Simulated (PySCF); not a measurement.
# Bh⁷⁷⁺, Bh⁷⁸⁺: ionisation energy in even-tempered 17s14p7d4f4g, part 2 of 2

Wanted: the ionisation energy of bohrium, up a ladder of methods.

PySCF 2.14.0; even-tempered 17s14p7d4f4g, the spin-free X2C one-electron Hamiltonian (Gaussian nucleus). The scripts are equivalent inputs of a driver's runs. The steps go on from the part before.

## Step 3: Bh⁷⁸⁺, method by method

UHF:

Contents of input.py:

```python
from pyscf import gto, scf, dft, mp, cc
mol = gto.M(atom="Bh 0 0 0", charge=78, spin=1, symmetry="D2h",
            basis=gto.etbs([(0, 17, 15, 2.5), (1, 14, 20, 2.5), (2, 7, 36, 2.5), (3, 4, 87, 2.7), (4, 4, 130, 2.7)]),
            nucmod="G")
mf = scf.UHF(mol).sfx2c1e()
mf.irrep_nelec = {'Ag': (6, 5), 'B1g': (1, 1), 'B2g': (1, 1), 'B3g': (1, 1), 'B1u': (2, 2), 'B2u': (2, 2), 'B3u': (2, 2)}
mf.kernel()
```

Standard output:

```text
damping factor = 0
level_shift factor = 0
DIIS = <class 'pyscf.scf.diis.CDIIS'>
diis_start_cycle = 1
diis_space = 10
diis_damp = 0
SCF conv_tol = 1e-09
SCF conv_tol_grad = None
number electrons alpha = 15  beta = 14
cycle= 1 E= -35371.6828502964  delta_E= -6.55e-11  |g|= 1.28e-06  |ddm|= 1.75e-06
converged SCF energy = -35371.6828502964  <S^2> = 0.75000269  2S+1 = 2.0000027
```

It used 9.6 s of CPU time after the integrals (shared host).

Orbital energies by shell (radii are means over both spins):

| shell | electrons | mean orbital energy (eV) | spread (eV) | rms radius (bohr) |
| --- | --- | --- | --- | --- |
| 1s α | 1 | -175857.1 | 0 | 0.0118 |
| 1s β | 1 | -175843.8 | 0 | 0.0118 |
| 2s α | 1 | -39692.7 | 0 | 0.0482 |
| 2s β | 1 | -39683.0 | 0 | 0.0482 |
| 2p α | 3 | -32423.3 | 0 | 0.0477 |
| 2p β | 3 | -32420.3 | 0 | 0.0477 |
| 3s α | 1 | -14436.0 | 0 | 0.122 |
| 3s β | 1 | -14423.7 | 0 | 0.122 |
| 3p α | 3 | -12417.0 | 0 | 0.129 |
| 3p β | 3 | -12412.2 | 0 | 0.129 |
| 3d α | 5 | -10974.6 | 0 | 0.119 |
| 3d β | 5 | -10971.7 | 0 | 0.119 |
| 4s α | 1 | -7137.8 | 0 | 0.244 |

⟨S²⟩ = 0.750, ⟨L²⟩ = 0.00.

The p, d and f levels are scalar averages; spin-orbit coupling splits them strongly at this Z.

LDA:

Changes to input.py:

```diff
@@ -4,3 +4,3 @@
             nucmod="G")
-mf = scf.UHF(mol).sfx2c1e()
+mf = dft.UKS(mol, xc="LDA,VWN").sfx2c1e()
 mf.irrep_nelec = {'Ag': (6, 5), 'B1g': (1, 1), 'B2g': (1, 1), 'B3g': (1, 1), 'B1u': (2, 2), 'B2u': (2, 2), 'B3u': (2, 2)}
```

Standard output:

```text
damping factor = 0
level_shift factor = 0
DIIS = <class 'pyscf.scf.diis.CDIIS'>
diis_start_cycle = 1
diis_space = 10
diis_damp = 0
SCF conv_tol = 1e-09
SCF conv_tol_grad = None
number electrons alpha = 15  beta = 14
XC functionals = LDA,VWN
    P. A. M. Dirac.,  Math. Proc. Cambridge Philos. Soc. 26, 376 (1930)
    F. Bloch.,  Z. Phys. 57, 545 (1929)
    S. H. Vosko, L. Wilk, and M. Nusair.,  Can. J. Phys. 58, 1200 (1980)
cycle= 1 E= -35355.1267947383  delta_E= -0.0444  |g|= 0.136  |ddm|= 0.0511
cycle= 2 E= -35355.1268135701  delta_E= -1.88e-05  |g|= 0.0124  |ddm|= 0.00202
cycle= 3 E= -35355.126813894  delta_E= -3.24e-07  |g|= 0.000612  |ddm|= 0.000174
cycle= 4 E= -35355.1268138949  delta_E= -8.88e-10  |g|= 3.4e-06  |ddm|= 8.69e-06
converged SCF energy = -35355.1268138949  <S^2> = 0.7500025  2S+1 = 2.0000025
```

It used 1.3 s of CPU time after the integrals (shared host).

PBE:

Changes to input.py:

```diff
@@ -4,3 +4,3 @@
             nucmod="G")
-mf = dft.UKS(mol, xc="LDA,VWN").sfx2c1e()
+mf = dft.UKS(mol, xc="PBE").sfx2c1e()
 mf.irrep_nelec = {'Ag': (6, 5), 'B1g': (1, 1), 'B2g': (1, 1), 'B3g': (1, 1), 'B1u': (2, 2), 'B2u': (2, 2), 'B3u': (2, 2)}
```

Standard output:

```text
damping factor = 0
level_shift factor = 0
DIIS = <class 'pyscf.scf.diis.CDIIS'>
diis_start_cycle = 1
diis_space = 10
diis_damp = 0
SCF conv_tol = 1e-09
SCF conv_tol_grad = None
number electrons alpha = 15  beta = 14
XC functionals = PBE
    J. P. Perdew, K. Burke, and M. Ernzerhof.,  Phys. Rev. Lett. 77, 3865 (1996)
    J. P. Perdew, K. Burke, and M. Ernzerhof.,  Phys. Rev. Lett. 78, 1396 (1997)
    J. P. Perdew, K. Burke, and M. Ernzerhof.,  Phys. Rev. Lett. 77, 3865 (1996)
    J. P. Perdew, K. Burke, and M. Ernzerhof.,  Phys. Rev. Lett. 78, 1396 (1997)
cycle= 1 E= -35380.1709606502  delta_E= -0.0504  |g|= 0.0978  |ddm|= 0.051
cycle= 2 E= -35380.1709623628  delta_E= -1.71e-06  |g|= 0.00194  |ddm|= 0.00057
cycle= 3 E= -35380.1709623683  delta_E= -5.46e-09  |g|= 0.000147  |ddm|= 2.77e-05
cycle= 4 E= -35380.1709623683  delta_E= -5.82e-11  |g|= 6.51e-06  |ddm|= 2.41e-06
converged SCF energy = -35380.1709623683  <S^2> = 0.75000156  2S+1 = 2.0000016
```

CPU time 1.8 s on a shared host, the integrals not counted.

PBE0:

Changes to input.py:

```diff
@@ -4,3 +4,3 @@
             nucmod="G")
-mf = dft.UKS(mol, xc="PBE").sfx2c1e()
+mf = dft.UKS(mol, xc="PBE0").sfx2c1e()
 mf.irrep_nelec = {'Ag': (6, 5), 'B1g': (1, 1), 'B2g': (1, 1), 'B3g': (1, 1), 'B1u': (2, 2), 'B2u': (2, 2), 'B3u': (2, 2)}
```

Standard output:

```text
damping factor = 0
level_shift factor = 0
DIIS = <class 'pyscf.scf.diis.CDIIS'>
diis_start_cycle = 1
diis_space = 10
diis_damp = 0
SCF conv_tol = 1e-09
SCF conv_tol_grad = None
number electrons alpha = 15  beta = 14
XC functionals = PBE0
    C. Adamo and V. Barone.,  J. Chem. Phys. 110, 6158 (1999)
    M. Ernzerhof and G. E. Scuseria.,  J. Chem. Phys. 110, 5029 (1999)
cycle= 1 E= -35378.4603688989  delta_E= -0.0282  |g|= 0.062  |ddm|= 0.0391
cycle= 2 E= -35378.4603697606  delta_E= -8.62e-07  |g|= 0.00111  |ddm|= 0.000712
cycle= 3 E= -35378.460369762  delta_E= -1.48e-09  |g|= 6.84e-05  |ddm|= 1.05e-05
cycle= 4 E= -35378.4603697621  delta_E= -3.64e-11  |g|= 4.9e-06  |ddm|= 1.21e-06
converged SCF energy = -35378.4603697621  <S^2> = 0.7500016  2S+1 = 2.0000016
```

CPU time 4.8 s on a shared host, the integrals not counted.

r2SCAN:

Changes to input.py:

```diff
@@ -4,3 +4,3 @@
             nucmod="G")
-mf = dft.UKS(mol, xc="PBE0").sfx2c1e()
+mf = dft.UKS(mol, xc="R2SCAN").sfx2c1e()
 mf.irrep_nelec = {'Ag': (6, 5), 'B1g': (1, 1), 'B2g': (1, 1), 'B3g': (1, 1), 'B1u': (2, 2), 'B2u': (2, 2), 'B3u': (2, 2)}
```

Standard output:

```text
damping factor = 0
level_shift factor = 0
DIIS = <class 'pyscf.scf.diis.CDIIS'>
diis_start_cycle = 1
diis_space = 10
diis_damp = 0
SCF conv_tol = 1e-09
SCF conv_tol_grad = None
number electrons alpha = 15  beta = 14
XC functionals = R2SCAN
    J. W. Furness, A. D. Kaplan, J. Ning, J. P. Perdew, and J. Sun.,  J. Phys. Chem. Lett. 11, 8208-8215 (2020)
    J. W. Furness, A. D. Kaplan, J. Ning, J. P. Perdew, and J. Sun.,  J. Phys. Chem. Lett. 11, 9248-9248 (2020)
    J. W. Furness, A. D. Kaplan, J. Ning, J. P. Perdew, and J. Sun.,  J. Phys. Chem. Lett. 11, 8208-8215 (2020)
    J. W. Furness, A. D. Kaplan, J. Ning, J. P. Perdew, and J. Sun.,  J. Phys. Chem. Lett. 11, 9248-9248 (2020)
cycle= 1 E= -35378.3868159357  delta_E= -0.024  |g|= 0.0756  |ddm|= 0.03
cycle= 2 E= -35378.3868175443  delta_E= -1.61e-06  |g|= 0.00175  |ddm|= 0.00108
cycle= 3 E= -35378.3868175509  delta_E= -6.62e-09  |g|= 0.000168  |ddm|= 1.99e-05
cycle= 4 E= -35378.386817551  delta_E= -4.37e-11  |g|= 6.36e-06  |ddm|= 2.9e-06
converged SCF energy = -35378.386817551  <S^2> = 0.75000558  2S+1 = 2.0000056
```

It used 3.9 s of CPU time after the integrals (shared host).

BLYP:

Changes to input.py:

```diff
@@ -4,3 +4,3 @@
             nucmod="G")
-mf = dft.UKS(mol, xc="R2SCAN").sfx2c1e()
+mf = dft.UKS(mol, xc="BLYP").sfx2c1e()
 mf.irrep_nelec = {'Ag': (6, 5), 'B1g': (1, 1), 'B2g': (1, 1), 'B3g': (1, 1), 'B1u': (2, 2), 'B2u': (2, 2), 'B3u': (2, 2)}
```

Standard output:

```text
damping factor = 0
level_shift factor = 0
DIIS = <class 'pyscf.scf.diis.CDIIS'>
diis_start_cycle = 1
diis_space = 10
diis_damp = 0
SCF conv_tol = 1e-09
SCF conv_tol_grad = None
number electrons alpha = 15  beta = 14
XC functionals = BLYP
    A. D. Becke.,  Phys. Rev. A 38, 3098 (1988)
    C. Lee, W. Yang, and R. G. Parr.,  Phys. Rev. B 37, 785 (1988)
    B. Miehlich, A. Savin, H. Stoll, and H. Preuss.,  Chem. Phys. Lett. 157, 200 (1989)
cycle= 1 E= -35382.308036737  delta_E= -0.053  |g|= 0.106  |ddm|= 0.056
cycle= 2 E= -35382.3080387607  delta_E= -2.02e-06  |g|= 0.00254  |ddm|= 0.000614
cycle= 3 E= -35382.3080387633  delta_E= -2.56e-09  |g|= 7.74e-05  |ddm|= 7.7e-06
cycle= 4 E= -35382.3080387633  delta_E= -3.64e-11  |g|= 4.87e-06  |ddm|= 8.78e-07
converged SCF energy = -35382.3080387633  <S^2> = 0.75000207  2S+1 = 2.0000021
```

CPU time 1.8 s on a shared host, the integrals not counted.

MN15:

Changes to input.py:

```diff
@@ -4,3 +4,3 @@
             nucmod="G")
-mf = dft.UKS(mol, xc="BLYP").sfx2c1e()
+mf = dft.UKS(mol, xc="MN15").sfx2c1e()
 mf.irrep_nelec = {'Ag': (6, 5), 'B1g': (1, 1), 'B2g': (1, 1), 'B3g': (1, 1), 'B1u': (2, 2), 'B2u': (2, 2), 'B3u': (2, 2)}
```

Standard output:

```text
damping factor = 0
level_shift factor = 0
DIIS = <class 'pyscf.scf.diis.CDIIS'>
diis_start_cycle = 1
diis_space = 10
diis_damp = 0
SCF conv_tol = 1e-09
SCF conv_tol_grad = None
number electrons alpha = 15  beta = 14
XC functionals = MN15
    H. S. Yu, X. He, S. L. Li, and D. G. Truhlar.,  Chem. Sci. 7, 5032-5051 (2016)
    H. S. Yu, X. He, S. L. Li, and D. G. Truhlar.,  Chem. Sci. 7, 5032-5051 (2016)
cycle= 1 E= -35408.0413101627  delta_E= -0.537  |g|= 1.65  |ddm|= 0.154
cycle= 2 E= -35408.0416398686  delta_E= -0.00033  |g|= 0.0507  |ddm|= 0.00581
cycle= 3 E= -35408.0416426248  delta_E= -2.76e-06  |g|= 0.00473  |ddm|= 0.000477
cycle= 4 E= -35408.041642672  delta_E= -4.71e-08  |g|= 0.000159  |ddm|= 6.6e-05
cycle= 5 E= -35408.041642672  delta_E= -5.82e-11  |g|= 9.26e-07  |ddm|= 2.49e-06
converged SCF energy = -35408.041642672  <S^2> = 0.75001594  2S+1 = 2.0000159
```

It used 7.2 s of CPU time after the integrals (shared host).

MP2 (outer shells):

Changes to input.py:

```diff
@@ -4,4 +4,5 @@
             nucmod="G")
-mf = dft.UKS(mol, xc="MN15").sfx2c1e()
+mf = scf.UHF(mol).sfx2c1e()
 mf.irrep_nelec = {'Ag': (6, 5), 'B1g': (1, 1), 'B2g': (1, 1), 'B3g': (1, 1), 'B1u': (2, 2), 'B2u': (2, 2), 'B3u': (2, 2)}
 mf.kernel()
+mp.UMP2(mf, frozen=5).kernel()
```

This step left no log, only its results.

It used 4.5 s of CPU time after the integrals (shared host).

With 19 electrons correlated, the MP2 correlation energy is -0.92474 hartree (-0.32011 same spin, -0.60462 opposite spin); the SCS form gives -0.83225. Largest pairs of shells: 3d-3d -0.4338, 3p-3d -0.2391, 3p-3p -0.0738, 3d-4s -0.0605, 3s-3d -0.0570.

Radial density 4πr²ρ of Bh⁷⁸⁺ at UHF, without picture-change correction:

| r (bohr) | density | spin density |
| --- | --- | --- |
| 0.000217 | 21.1 | 0.157 |
| 0.000365 | 35.8 | 0.265 |
| 0.000613 | 58.5 | 0.429 |
| 0.00103 | 90.4 | 0.647 |
| 0.00174 | 130 | 0.886 |
| 0.00292 | 169 | 1.022 |
| 0.00491 | 185 | 0.822 |
| 0.00826 | 161 | 0.231 |
| 0.0139 | 136 | 0.096 |
| 0.0234 | 185 | 1.229 |
| 0.0393 | 203 | 0.548 |
| 0.0661 | 153 | 1.231 |
| 0.111 | 175 | 1.064 |
| 0.187 | 43.0 | 4.737 |
| 0.315 | 2.88 | 2.482 |
| 0.529 | 0.0261 | 0.026 |

## Step 4: Orbital energies side by side

Highest occupied Hartree-Fock shell of each state: Bh⁷⁷⁺ 4s at -7031.7 eV; Bh⁷⁸⁺ 4s α at -7137.8 eV.

## Step 5: The energy differences

Ionisation energy: Bh⁷⁷⁺ [Ar] 3d10 4s2 (1S) → Bh⁷⁸⁺ [Ar] 3d10 4s1 (2S).

| method | value (eV) | less the reference (eV) | CPU time, both states (s) |
| --- | --- | --- | --- |
| UHF | 7031.3 | -8.7 | 38 |
| LDA | 7044.4 | +4.4 | 3 |
| PBE | 7047.2 | +7.2 | 4.4 |
| PBE0 | 7043.5 | +3.5 | 11 |
| r2SCAN | 7036.8 | -3.2 | 7.7 |
| BLYP | 7046.7 | +6.7 | 3.6 |
| MN15 | 7044.3 | +4.3 | 14 |
| MP2 (outer shells) | 7034.2 | -5.8 | 47 |
| SCS-MP2 (outer shells) | 7034.1 | -5.9 | 47 |

Reference: 7040 ± 120 eV (theoretical estimate listed by NIST; NIST Atomic Spectra Database, ionization energies). For this ion Breit and QED terms and the two-electron picture change, all absent here, are large against electron correlation.

Times are CPU seconds on a shared host without the integrals; correlated rows include their Hartree-Fock run, whose time holds the symmetry-adapted start and any spin-orbit constants, while functionals begin from orbitals already made.

## Step 6: Summary of results

The summary covers parts 1 to 2.

| quantity | value |
| --- | --- |
| ionisation energy, Bh⁷⁷⁺ | UHF 7031.3, MP2 (outer shells) 7034.2 eV; reference 7040 ± 120 |

**Reading.** The methods span 15.950 eV, from UHF (7031.3) to PBE (7047.2). The reference is uncertain or not like for like (spin-orbit coupling or other relativistic terms), so no ranking of close methods is drawn. The basis is finite, and no extrapolation was made.
